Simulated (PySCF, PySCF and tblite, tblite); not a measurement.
# C8H14: conformers and averaged spectra

Aim: find the conformers of C8H14 (`C=CC1CCCCC1`), weigh them, and average their properties.

Computed with tblite 0.8.0 (tight binding) and PySCF 2.14.0 (DFT, with response routines of our own); each step states its level. Atoms count from 0 throughout.

## 1. The starting structure

22 atoms, charge 0, multiplicity 1; geometry from: MMFF94s geometry.

Bonds of the start (Å): C0–C1 1.35, C0–H8 1.08, C0–H9 1.08, C1–C2 1.49, C1–H10 1.10, C2–C3 1.55, C2–C7 1.53, C2–H11 1.10, C3–C4 1.52, C3–H12 1.12, C3–H13 1.09, C4–C5 1.52, C4–H14 1.10, C4–H15 1.10, C5–C6 1.52, C5–H16 1.09, C5–H17 1.10, C6–C7 1.53, C6–H18 1.09, C6–H19 1.10, C7–H20 1.10, C7–H21 1.10.

## 2. GFN2-xTB relaxation, conformer 1

What the job is given:

```
{"job": {"xc": "GFN2-xTB", "basis": "xTB", "kind": "relax"}, "charge": 0, "multiplicity": 1}
C      3.222800    -0.346200    -0.548100
C      2.136200    -0.212200     0.234200
C      0.736400    -0.083400    -0.261800
C      0.125400     1.270100     0.170100
C     -1.328800     1.400700    -0.261400
C     -2.184500     0.230500     0.208300
C     -1.587500    -1.104300    -0.224100
C     -0.128700    -1.247400     0.231500
H      3.133300    -0.358600    -1.628100
H      4.204600    -0.439600    -0.118000
H      2.280700    -0.212400     1.321700
H      0.729300    -0.104800    -1.362200
H      0.169900     1.357800     1.281800
H      0.715900     2.092100    -0.238000
H     -1.371600     1.468000    -1.361600
H     -1.745100     2.342400     0.127500
H     -3.196000     0.332500    -0.180200
H     -2.257600     0.254800     1.304900
H     -1.644600    -1.193500    -1.306300
H     -2.180200    -1.924100     0.203900
H     -0.105300    -1.305700     1.327600
H      0.265100    -2.197500    -0.151000
```

On the command line:

```console
> OMP_NUM_THREADS=1 python ens_run.py task.json out
```

This one command runs the whole study; its stages follow in the order run.

The program printed:

```text
step      E/eV     max force
  0    -660.05084    1.489
  1    -660.08082    1.313
  2    -660.09526    0.230
  3    -660.09854    0.181
  4    -660.10318    0.141
  5    -660.10517    0.114
  6    -660.10758    0.122
  7    -660.10975    0.124
  8    -660.11172    0.094
  9    -660.11311    0.084
 10    -660.11423    0.082
 11    -660.11525    0.087
 12    -660.11618    0.078
 13    -660.11688    0.064
 14    -660.11734    0.042
 15    -660.11767    0.041
 16    -660.11796    0.045
 17    -660.11827    0.053
 18    -660.11863    0.050
 19    -660.11900    0.063
 20    -660.11932    0.053
 21    -660.11956    0.031
 22    -660.11956    0.031
 23    -660.11965    0.021
 24    -660.11978    0.018
 25    -660.11981    0.022
 26    -660.11987    0.013
 27    -660.11989    0.015
 28    -660.11992    0.012
 29    -660.11994    0.010
 30    -660.11996    0.011
 31    -660.11998    0.015
 32    -660.12001    0.015
 33    -660.12004    0.014
 34    -660.12008    0.014
 35    -660.12010    0.013
 36    -660.12012    0.013
 37    -660.12013    0.009
 38    -660.12014    0.006
 39    -660.12015    0.005
 40    -660.12015    0.007
 41    -660.12016    0.007
 42    -660.12017    0.006
 43    -660.12017    0.004
 44    -660.12018    0.005
 45    -660.12018    0.005
 46    -660.12018    0.005
 47    -660.12019    0.004
 48    -660.12019    0.004
```

Gain 0.069 eV; displacement 0.05 Å root mean square.

GFN2-xTB relaxation, conformer 2:

What the job is given:

```
{"job": {"xc": "GFN2-xTB", "basis": "xTB", "kind": "relax"}, "charge": 0, "multiplicity": 1}
C      3.061100    -0.139800    -0.510200
C      2.125800    -0.609200     0.328000
C      0.710500    -0.147800     0.513400
C     -0.263500    -1.302500     0.219100
C     -1.722000    -0.911200     0.451900
C     -2.101800     0.321800    -0.373900
C     -1.148400     1.488000    -0.099900
C      0.314500     1.092200    -0.321400
H      2.856100     0.672600    -1.197300
H      4.047600    -0.563300    -0.525900
H      2.427000    -1.431600     0.994300
H      0.591100     0.128300     1.570600
H     -0.140200    -1.657200    -0.795800
H     -0.024800    -2.162900     0.875600
H     -1.890900    -0.698000     1.511600
H     -2.378800    -1.743700     0.185200
H     -3.123800     0.624100    -0.133900
H     -2.072200     0.069400    -1.439600
H     -1.277200     1.828100     0.944800
H     -1.401000     2.332100    -0.737900
H      0.449300     0.889000    -1.390100
H      0.951100     1.940800    -0.069400
```

The program printed:

```text
step      E/eV     max force
  0    -660.00814    1.327
  1    -660.03340    1.057
  2    -660.04345    0.272
  3    -660.04775    0.238
  4    -660.05541    0.190
  5    -660.05844    0.154
  6    -660.06163    0.148
  7    -660.06414    0.113
  8    -660.06610    0.096
  9    -660.06746    0.087
 10    -660.06876    0.096
 11    -660.07032    0.123
 12    -660.07205    0.121
 13    -660.07343    0.083
 14    -660.07422    0.061
 15    -660.07467    0.052
 16    -660.07506    0.064
 17    -660.07543    0.061
 18    -660.07573    0.036
 19    -660.07573    0.036
 20    -660.07584    0.029
 21    -660.07600    0.033
 22    -660.07604    0.027
 23    -660.07609    0.030
 24    -660.07620    0.017
 25    -660.07624    0.017
 26    -660.07631    0.018
 27    -660.07634    0.014
 28    -660.07637    0.013
 29    -660.07640    0.014
 30    -660.07644    0.015
 31    -660.07647    0.013
 32    -660.07650    0.011
 33    -660.07652    0.011
 34    -660.07654    0.010
 35    -660.07655    0.007
 36    -660.07656    0.007
 37    -660.07657    0.007
 38    -660.07658    0.005
 39    -660.07658    0.005
 40    -660.07659    0.004
```

Relaxing gained 0.068 eV and moved the atoms by 0.05 Å on average (rms).

## 3. GFN2-xTB relaxation, conformer 3

What the job is given:

```
{"job": {"xc": "GFN2-xTB", "basis": "xTB", "kind": "relax"}, "charge": 0, "multiplicity": 1}
C      2.966900    -0.329400     0.771800
C      1.618100    -0.232100     0.707800
C      0.857900     0.052500    -0.545600
C      0.061100     1.380100    -0.443000
C     -1.169500     1.265100     0.474500
C     -2.079400     0.111800     0.048100
C     -1.314500    -1.205600    -0.019200
C     -0.079000    -1.103900    -0.913800
H      3.582900    -0.194800    -0.107200
H      3.457600    -0.540400     1.715300
H      1.054600    -0.383900     1.634100
H      1.563600     0.170800    -1.369900
H      0.707400     2.179100    -0.061300
H     -0.263900     1.669800    -1.441100
H     -1.735000     2.214800     0.428200
H     -0.861100     1.134000     1.522400
H     -2.510600     0.333200    -0.928400
H     -2.908800     0.018700     0.757100
H     -1.981300    -1.990600    -0.386600
H     -1.010000    -1.509600     1.000900
H      0.458100    -2.053100    -0.893100
H     -0.425500    -0.966900    -1.951700
```

The program printed:

```text
step      E/eV     max force
  0    -659.97186    1.858
  1    -660.00658    1.562
  2    -660.02850    0.198
  3    -660.03276    0.196
  4    -660.03803    0.119
  5    -660.03979    0.124
  6    -660.04235    0.117
  7    -660.04382    0.082
  8    -660.04533    0.092
  9    -660.04630    0.097
 10    -660.04723    0.078
 11    -660.04833    0.093
 12    -660.04978    0.113
 13    -660.05117    0.103
 14    -660.05205    0.069
 15    -660.05253    0.062
 16    -660.05293    0.051
 17    -660.05336    0.049
 18    -660.05370    0.033
 19    -660.05370    0.033
 20    -660.05384    0.024
 21    -660.05403    0.026
 22    -660.05409    0.027
 23    -660.05420    0.022
 24    -660.05430    0.027
 25    -660.05441    0.027
 26    -660.05451    0.022
 27    -660.05458    0.016
 28    -660.05463    0.016
 29    -660.05467    0.016
 30    -660.05473    0.017
 31    -660.05478    0.013
 32    -660.05481    0.011
 33    -660.05483    0.010
 34    -660.05485    0.013
 35    -660.05487    0.011
 36    -660.05489    0.009
 37    -660.05490    0.007
 38    -660.05491    0.008
 39    -660.05492    0.008
 40    -660.05493    0.006
 41    -660.05494    0.007
 42    -660.05495    0.006
 43    -660.05495    0.006
 44    -660.05496    0.006
 45    -660.05497    0.005
 46    -660.05498    0.005
 47    -660.05498    0.005
 48    -660.05498    0.004
```

Relaxing gained 0.083 eV and moved the atoms by 0.05 Å on average (rms).

**GFN2-xTB relaxation, conformer 4**

What the job is given:

```
{"job": {"xc": "GFN2-xTB", "basis": "xTB", "kind": "relax"}, "charge": 0, "multiplicity": 1}
C      2.512600     0.353000    -0.777800
C      1.890600     0.173500     0.391900
C      0.684200    -0.684000     0.707500
C     -0.033200    -1.321400    -0.510200
C     -0.855000    -0.342100    -1.324300
C     -1.838300     0.448500    -0.472300
C     -1.132100     1.130300     0.699100
C     -0.339200     0.123400     1.542400
H      2.167500    -0.109600    -1.694800
H      3.381200     0.985900    -0.841000
H      2.333900     0.660900     1.266600
H      1.039000    -1.501200     1.341500
H      0.681700    -1.847800    -1.134800
H     -0.708000    -2.105800    -0.127100
H     -1.410400    -0.877900    -2.102400
H     -0.195000     0.358300    -1.844600
H     -2.607900    -0.223400    -0.085600
H     -2.342300     1.196700    -1.082900
H     -1.878200     1.626300     1.341500
H     -0.456700     1.911800     0.336000
H      0.148500     0.645700     2.370300
H     -1.053100    -0.581700     2.000200
```

The program printed:

```text
step      E/eV     max force
  0    -659.95617    1.063
  1    -659.97965    0.794
  2    -659.98900    0.209
  3    -659.99574    0.259
  4    -660.00400    0.165
  5    -660.00750    0.163
  6    -660.01109    0.128
  7    -660.01280    0.100
  8    -660.01433    0.084
  9    -660.01566    0.095
 10    -660.01723    0.112
 11    -660.01927    0.134
 12    -660.02222    0.154
 13    -660.02551    0.153
 14    -660.02789    0.089
 15    -660.02905    0.081
 16    -660.02980    0.075
 17    -660.03075    0.084
 18    -660.03182    0.083
 19    -660.03267    0.065
 20    -660.03320    0.050
 21    -660.03359    0.039
 22    -660.03359    0.039
 23    -660.03378    0.035
 24    -660.03415    0.032
 25    -660.03429    0.041
 26    -660.03455    0.029
 27    -660.03473    0.033
 28    -660.03487    0.031
 29    -660.03504    0.033
 30    -660.03526    0.035
 31    -660.03547    0.040
 32    -660.03568    0.045
 33    -660.03590    0.045
 34    -660.03617    0.039
 35    -660.03643    0.042
 36    -660.03666    0.040
 37    -660.03691    0.041
 38    -660.03724    0.041
 39    -660.03767    0.051
 40    -660.03816    0.051
 41    -660.03867    0.055
 42    -660.03922    0.054
 43    -660.03975    0.044
 44    -660.04022    0.037
 45    -660.04054    0.032
 46    -660.04075    0.028
 47    -660.04091    0.026
 48    -660.04106    0.024
 49    -660.04118    0.020
 50    -660.04126    0.016
 51    -660.04132    0.015
 52    -660.04137    0.018
 53    -660.04144    0.018
 54    -660.04152    0.020
 55    -660.04158    0.018
 56    -660.04164    0.016
 57    -660.04168    0.013
 58    -660.04172    0.013
 59    -660.04175    0.014
 60    -660.04178    0.015
 61    -660.04182    0.015
 62    -660.04186    0.016
 63    -660.04191    0.015
 64    -660.04196    0.014
 65    -660.04200    0.015
 66    -660.04203    0.015
 67    -660.04208    0.015
 68    -660.04213    0.017
 69    -660.04217    0.012
 70    -660.04220    0.014
 71    -660.04224    0.018
 72    -660.04228    0.018
 73    -660.04233    0.016
 74    -660.04236    0.013
 75    -660.04238    0.012
 76    -660.04241    0.012
 77    -660.04244    0.014
 78    -660.04246    0.011
 79    -660.04249    0.011
 80    -660.04251    0.013
 81    -660.04253    0.011
 82    -660.04254    0.008
 83    -660.04255    0.005
 84    -660.04256    0.005
 85    -660.04256    0.007
 86    -660.04257    0.008
 87    -660.04258    0.007
 88    -660.04258    0.004
 89    -660.04259    0.003
```

The energy fell by 0.086 eV, and the atoms moved 0.14 Å (root mean square).

## 4. Shieldings, conformer 1: wB97X-D/pcSseg-1 in chloroform

What the job is given:

```
{"job": {"xc": "wB97X-D", "basis": "pcSseg-1", "solvent": "chloroform", "kind": "nmr", "pop": true}, "charge": 0, "multiplicity": 1}
C      3.190084    -0.341457    -0.548982
C      2.129395    -0.214629     0.225426
C      0.722785    -0.077992    -0.269203
C      0.120109     1.252467     0.197061
C     -1.321568     1.392526    -0.281632
C     -2.169705     0.231613     0.228581
C     -1.579811    -1.096908    -0.234409
C     -0.138418    -1.237716     0.244656
H      3.108418    -0.354924    -1.623858
H      4.185108    -0.437093    -0.148059
H      2.239808    -0.204129     1.302701
H      0.723923    -0.099043    -1.364296
H      0.146235     1.295586     1.288685
H      0.723413     2.079135    -0.185297
H     -1.341559     1.402182    -1.374135
H     -1.736375     2.340338     0.068722
H     -3.195453     0.331427    -0.133072
H     -2.196125     0.255041     1.320737
H     -1.605092    -1.143203    -1.325834
H     -2.178929    -1.925633     0.149441
H     -0.117605    -1.243821     1.337186
H      0.280953    -2.184382    -0.103719
```

The program printed:

```text
coarse grid: 17368 points
cycle   1  E = -313.0447076485  dE =  1.298e+00  |g| = 2.934e-01  |ddm| = 4.035e+00
cycle   2  E = -313.0638101198  dE = -1.910e-02  |g| = 1.774e-01  |ddm| = 4.303e-01
cycle   3  E = -313.0715447296  dE = -7.735e-03  |g| = 3.558e-02  |ddm| = 1.592e-01
cycle   4  E = -313.0718742648  dE = -3.295e-04  |g| = 1.167e-02  |ddm| = 4.513e-02
cycle   5  E = -313.0719079492  dE = -3.368e-05  |g| = 1.983e-03  |ddm| = 1.190e-02
cycle   6  E = -313.0719092434  dE = -1.294e-06  |g| = 4.039e-04  |ddm| = 3.056e-03
final grid: 164872 points
cycle   7  E = -313.1268853696  dE = -3.140e-04  |g| = 4.816e-03  |ddm| = 5.798e-02
cycle   8  E = -313.1268910816  dE = -5.712e-06  |g| = 3.280e-03  |ddm| = 1.286e-02
cycle   9  E = -313.1268935292  dE = -2.448e-06  |g| = 7.304e-04  |ddm| = 3.144e-03
cycle  10  E = -313.1268937040  dE = -1.748e-07  |g| = 2.126e-04  |ddm| = 1.627e-03
cycle  11  E = -313.1268937154  dE = -1.143e-08  |g| = 6.475e-05  |ddm| = 2.784e-04
cycle  12  E = -313.1268937166  dE = -1.175e-09  |g| = 1.875e-05  |ddm| = 1.143e-04
cycle  13  E = -313.1268937167  dE = -1.008e-10  |g| = 4.614e-06  |ddm| = 3.256e-05
converged SCF energy = -313.1268937167

GIAO shielding tensors (ppm)
atom      isotropic    diamagn.    paramagn.     s11        s22        s33       span
  0 C       68.441     253.366    -184.925    -42.828     89.398    158.754    201.582
  1 C       30.079     255.700    -225.620    -99.302     42.285    147.255    246.556
  2 C      138.553     246.741    -108.188    125.544    132.669    157.445     31.901
  3 C      150.575     248.136     -97.560    143.184    148.866    159.676     16.491
  4 C      157.997     246.883     -88.886    154.183    159.490    160.318      6.135
  5 C      157.944     247.475     -89.531    153.447    157.310    163.077      9.630
  6 C      158.002     246.884     -88.882    154.189    159.492    160.326      6.137
  7 C      150.568     248.146     -97.578    143.211    148.816    159.678     16.467
  8 H       26.420      31.801      -5.381     22.895     25.351     31.014      8.119
  9 H       26.657      28.114      -1.457     23.720     25.322     30.930      7.211
 10 H       25.725      31.639      -5.914     22.625     24.977     29.573      6.948
 11 H       30.062      34.837      -4.774     27.055     28.882     34.250      7.195
 12 H       30.735      32.554      -1.819     27.279     29.473     35.454      8.175
 13 H       30.205      31.745      -1.540     25.517     29.213     35.886     10.369
 14 H       30.562      31.284      -0.722     26.977     28.463     36.245      9.268
 15 H       30.062      29.550       0.512     25.111     27.870     37.206     12.095
 16 H       30.145      28.927       1.218     25.409     27.748     37.277     11.868
 17 H       30.695      30.712      -0.017     27.404     28.206     36.476      9.072
 18 H       30.563      31.290      -0.728     26.979     28.464     36.245      9.266
 19 H       30.064      29.560       0.504     25.113     27.872     37.207     12.094
 20 H       30.737      32.560      -1.823     27.283     29.476     35.453      8.170
 21 H       30.207      31.757      -1.550     25.517     29.217     35.888     10.371
```

Run time: 39 s. Hardware: 1 thread of Arm Neoverse V2, shared host; peak memory 1.1 GiB.

In short: HOMO -9.16 eV, LUMO 2.39 eV; dipole 0.57 D.

## 5. Single-point energy, conformer 1: B3LYP/def2-SVP in chloroform

The job, as its differences from that of step 4:

```diff
@@ -1,2 +1,2 @@
-{"job": {"xc": "wB97X-D", "basis": "pcSseg-1", "solvent": "chloroform", "kind": "nmr", "pop": true}, "charge": 0, "multiplicity": 1}
+{"job": {"xc": "B3LYP", "basis": "def2-SVP", "solvent": "chloroform", "kind": "sp"}, "charge": 0, "multiplicity": 1}
 C      3.190084    -0.341457    -0.548982
```

The program printed:

```text
coarse grid: 17368 points
cycle   1  E = -312.9105530539  dE =  7.674e-01  |g| = 4.811e-01  |ddm| = 4.771e+00
cycle   2  E = -312.8925453104  dE =  1.801e-02  |g| = 5.623e-01  |ddm| = 1.261e+00
cycle   3  E = -312.9790785191  dE = -8.653e-02  |g| = 5.763e-02  |ddm| = 6.926e-01
cycle   4  E = -312.9797107789  dE = -6.323e-04  |g| = 2.598e-02  |ddm| = 1.011e-01
cycle   5  E = -312.9798708824  dE = -1.601e-04  |g| = 8.792e-03  |ddm| = 3.281e-02
cycle   6  E = -312.9798887674  dE = -1.789e-05  |g| = 3.130e-03  |ddm| = 1.088e-02
cycle   7  E = -312.9798913256  dE = -2.558e-06  |g| = 1.901e-04  |ddm| = 3.290e-03
final grid: 164872 points
cycle   8  E = -313.0467070971  dE = -6.825e-05  |g| = 6.781e-03  |ddm| = 5.491e-02
cycle   9  E = -313.0467010507  dE =  6.046e-06  |g| = 8.332e-03  |ddm| = 1.734e-02
cycle  10  E = -313.0467197493  dE = -1.870e-05  |g| = 9.350e-04  |ddm| = 9.841e-03
cycle  11  E = -313.0467199566  dE = -2.073e-07  |g| = 2.864e-04  |ddm| = 1.261e-03
cycle  12  E = -313.0467199758  dE = -1.924e-08  |g| = 9.385e-05  |ddm| = 3.486e-04
cycle  13  E = -313.0467199779  dE = -2.058e-09  |g| = 2.711e-05  |ddm| = 1.142e-04
cycle  14  E = -313.0467199781  dE = -1.922e-10  |g| = 1.425e-06  |ddm| = 3.181e-05
converged SCF energy = -313.0467199781
```

It took 13 s on 1 thread of Arm Neoverse V2, shared host; peak memory 0.8 GiB.

This run: HOMO -6.96 eV, LUMO 0.53 eV; dipole 0.56 D.

## 6. Shieldings, conformer 2: wB97X-D/pcSseg-1 in chloroform

What the job is given:

```
{"job": {"xc": "wB97X-D", "basis": "pcSseg-1", "solvent": "chloroform", "kind": "nmr", "pop": false}, "charge": 0, "multiplicity": 1}
C      3.007125    -0.125282    -0.495339
C      2.110325    -0.599548     0.348676
C      0.692128    -0.139050     0.520545
C     -0.262130    -1.302672     0.215497
C     -1.711691    -0.896821     0.461823
C     -2.077970     0.319369    -0.382506
C     -1.131976     1.477229    -0.080715
C      0.315535     1.067342    -0.337531
H      2.802518     0.689210    -1.168144
H      4.002074    -0.535576    -0.544810
H      2.381299    -1.423442     0.999097
H      0.560726     0.133357     1.576838
H     -0.136869    -1.596999    -0.829311
H     -0.006786    -2.163242     0.838006
H     -1.846249    -0.656698     1.519429
H     -2.374305    -1.731368     0.221823
H     -3.109380     0.616605    -0.180955
H     -2.005129     0.059608    -1.441202
H     -1.246040     1.775057     0.964584
H     -1.387776     2.338242    -0.702310
H      0.433132     0.810953    -1.392444
H      0.981028     1.903112    -0.111901
```

The program printed:

```text
coarse grid: 17368 points
cycle   1  E = -313.0417200360  dE =  1.309e+00  |g| = 2.968e-01  |ddm| = 4.069e+00
cycle   2  E = -313.0606029599  dE = -1.888e-02  |g| = 1.865e-01  |ddm| = 4.407e-01
cycle   3  E = -313.0691029825  dE = -8.500e-03  |g| = 3.558e-02  |ddm| = 1.640e-01
cycle   4  E = -313.0694323856  dE = -3.294e-04  |g| = 1.196e-02  |ddm| = 4.619e-02
cycle   5  E = -313.0694675519  dE = -3.517e-05  |g| = 2.178e-03  |ddm| = 1.171e-02
cycle   6  E = -313.0694689979  dE = -1.446e-06  |g| = 6.522e-04  |ddm| = 3.051e-03
final grid: 164872 points
cycle   7  E = -313.1260877858  dE = -2.539e-04  |g| = 4.333e-03  |ddm| = 5.671e-02
cycle   8  E = -313.1260923992  dE = -4.613e-06  |g| = 3.112e-03  |ddm| = 1.189e-02
cycle   9  E = -313.1260946337  dE = -2.235e-06  |g| = 6.052e-04  |ddm| = 2.905e-03
cycle  10  E = -313.1260947647  dE = -1.311e-07  |g| = 1.764e-04  |ddm| = 1.505e-03
cycle  11  E = -313.1260947727  dE = -7.982e-09  |g| = 5.512e-05  |ddm| = 2.244e-04
cycle  12  E = -313.1260947737  dE = -9.403e-10  |g| = 1.565e-05  |ddm| = 1.084e-04
converged SCF energy = -313.1260947737

GIAO shielding tensors (ppm)
atom      isotropic    diamagn.    paramagn.     s11        s22        s33       span
  0 C       70.487     254.792    -184.304    -41.228     80.179    172.511    213.739
  1 C       31.434     255.129    -223.695    -93.725     38.389    149.637    243.362
  2 C      143.641     248.477    -104.836    131.336    142.968    156.620     25.284
  3 C      149.898     249.081     -99.183    140.219    149.718    159.757     19.538
  4 C      157.082     246.974     -89.892    154.335    158.276    158.634      4.300
  5 C      157.501     247.322     -89.821    153.725    157.515    161.261      7.536
  6 C      157.814     246.355     -88.540    154.326    159.435    159.681      5.355
  7 C      155.752     248.601     -92.849    150.429    155.580    161.248     10.819
  8 H       26.601      32.717      -6.116     23.357     24.642     31.803      8.446
  9 H       26.528      27.841      -1.313     24.161     25.240     30.183      6.022
 10 H       25.395      30.861      -5.466     23.075     24.210     28.900      5.824
 11 H       30.049      33.352      -3.303     26.574     28.843     34.730      8.156
 12 H       31.051      32.707      -1.656     27.730     29.836     35.586      7.856
 13 H       29.966      32.010      -2.044     25.027     28.901     35.971     10.944
 14 H       30.549      31.071      -0.522     26.777     28.525     36.344      9.567
 15 H       30.046      29.523       0.524     24.935     27.968     37.235     12.300
 16 H       30.106      28.936       1.170     25.212     27.843     37.262     12.050
 17 H       30.696      30.875      -0.179     27.269     28.377     36.444      9.175
 18 H       30.549      31.101      -0.552     27.008     28.294     36.346      9.338
 19 H       29.973      29.732       0.241     24.831     27.992     37.097     12.266
 20 H       30.778      33.617      -2.839     26.825     29.993     35.516      8.691
 21 H       30.014      32.499      -2.486     24.751     29.244     36.046     11.296
```

Wall time 36 s (1 thread of Arm Neoverse V2, shared host); peak memory 1.2 GiB.

In short: HOMO -9.23 eV, LUMO 2.42 eV; dipole 0.60 D.

(Continued in part 2 of 4.)
